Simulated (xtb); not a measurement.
# C2H5NOSi (SMILES O=C/C=N/[SiH3]) at GFN2-xTB

Aim: the energy of C2H5NOSi. 

Program for the calculation: xtb 6.7.1 later snapshot.

2 further runs of the same task are left out: 2 set aside as unsound or not needed.

## 1. The molecule

C2H5NOSi has 10 atoms, charge 0, and is taken as a singlet. As SMILES, `O=C/C=N/[SiH3]`. The shape is that of a GFN2-xTB optimisation. This is one conformer, not always the lowest.

Bond lengths: O1–C2 1.197 Å, C2–C3 1.495 Å, C3–N4 1.250 Å, N4–Si5 1.731 Å, C2–H6 1.110 Å, C3–H7 1.099 Å, Si5–H8 1.464 Å, Si5–H9 1.464 Å, Si5–H10 1.456 Å. Some angles: O1–C2–C3 125.3°, C2–C3–N4 120.5°, C3–N4–Si5 135.0°, O1–C2–H6 121.6°, C3–C2–H6 113.1°, C2–C3–H7 114.4°, N4–C3–H7 125.1°, N4–Si5–H8 110.0°, N4–Si5–H9 109.3°, N4–Si5–H10 103.1°.

## 2. The energy at GFN2-xTB

File detailed.inp:

```
$scc
   guess=sad
$end
```

File struc.tmol:

```
$coord
     -4.989784037552      0.229337162485     -1.765778988112  o
     -3.842928149778      1.503976330806     -0.289260377896  c
     -1.138862346267      1.128393263537      0.435733049816  c
      0.105767971195     -0.663501739617     -0.469767017321  n
      3.175552471605     -1.744255007552     -0.147587610333  si
     -4.739300839733      3.127799092436      0.690203569758  h
     -0.408237534703      2.531307041197      1.782729831449  h
      4.958301200316      0.251295780053     -0.848902769704  h
      3.615594096985     -2.476542778106      2.483100127758  h
      3.263916065192     -3.887828042499     -1.870507609938  h
$end
```

Launch:

```console
$ xtb struc.tmol --sp -I detailed.inp --gfn 2 -P 1 | tee struc.out
```

The log of the run:

```text
* xtb version 6.7.1
[...]
          :  # basis functions                  31          :
[...]
          :  # electrons                        28          :
[...]
          :  Hamiltonian                  GFN2-xTB          :
[...]
          :  net charge                          0          :
          :  unpaired electrons                  0          :
[...]
   *** convergence criteria satisfied after 13 iterations ***
[...]
         ::                     SUMMARY                     ::
         :::::::::::::::::::::::::::::::::::::::::::::::::::::
         :: total energy             -15.499946133325 Eh    ::
         :: gradient norm              0.000673714313 Eh/a0 ::
         :: HOMO-LUMO gap              1.306609044870 eV    ::
         ::.................................................::
         :: SCC energy               -15.679050839049 Eh    ::
         :: -> isotropic ES            0.035250352179 Eh    ::
         :: -> anisotropic ES          0.005498662052 Eh    ::
         :: -> anisotropic XC          0.011844755593 Eh    ::
         :: -> dispersion             -0.005677294928 Eh    ::
         :: repulsion energy           0.179104705724 Eh    ::
         :: add. restraining           0.000000000000 Eh    ::
         :: total charge               0.000000000000 e     ::
         :::::::::::::::::::::::::::::::::::::::::::::::::::::
[...]
        14        2.0000           -0.3794136             -10.3244 (HOMO)
        15                         -0.3313966              -9.0178 (LUMO)
[...]
     #   Z          covCN         q      C6AA      α(0)
     1   8          0.856    -0.271    19.260     5.884
     2   6          2.762     0.207    23.604     7.956
     3   6          2.855     0.073    26.355     8.414
     4   7          1.738    -0.260    27.549     7.767
     5  14          3.620     0.470    98.571    19.054
     6   1          0.922     0.026     2.651     2.546
     7   1          0.923     0.018     2.762     2.599
     8   1          0.918    -0.090     5.241     3.580
     9   1          0.918    -0.090     5.220     3.573
    10   1          0.920    -0.083     5.010     3.500
[...]
molecular dipole:
                 x           y           z       tot (Debye)
 q only:        0.763       0.334       0.562
   full:        0.765       0.718       0.863       3.453
molecular quadrupole (traceless):
[...]
          | TOTAL ENERGY              -15.499946133325 Eh   |
          | GRADIENT NORM               0.000673714313 Eh/α |
          | HOMO-LUMO GAP               1.306609044870 eV   |
           -------------------------------------------------
[...]
```

Standard error:

```text
normal termination of xtb
```

Wall time 0.022 s (1 thread of Arm Neoverse V2, shared host).

## 3. What came out

Level: GFN2-xTB.

| quantity | value |
| --- | --- |
| total energy | -15.49995 Eh |
| dipole moment | 3.45 D |
| HOMO energy | -10.32 eV |
| LUMO energy | -9.02 eV |
| HOMO–LUMO gap | 1.31 eV |
| dispersion energy | -14.91 kJ/mol |
| mean polarisability (D4 model) | 64.9 bohr³ |
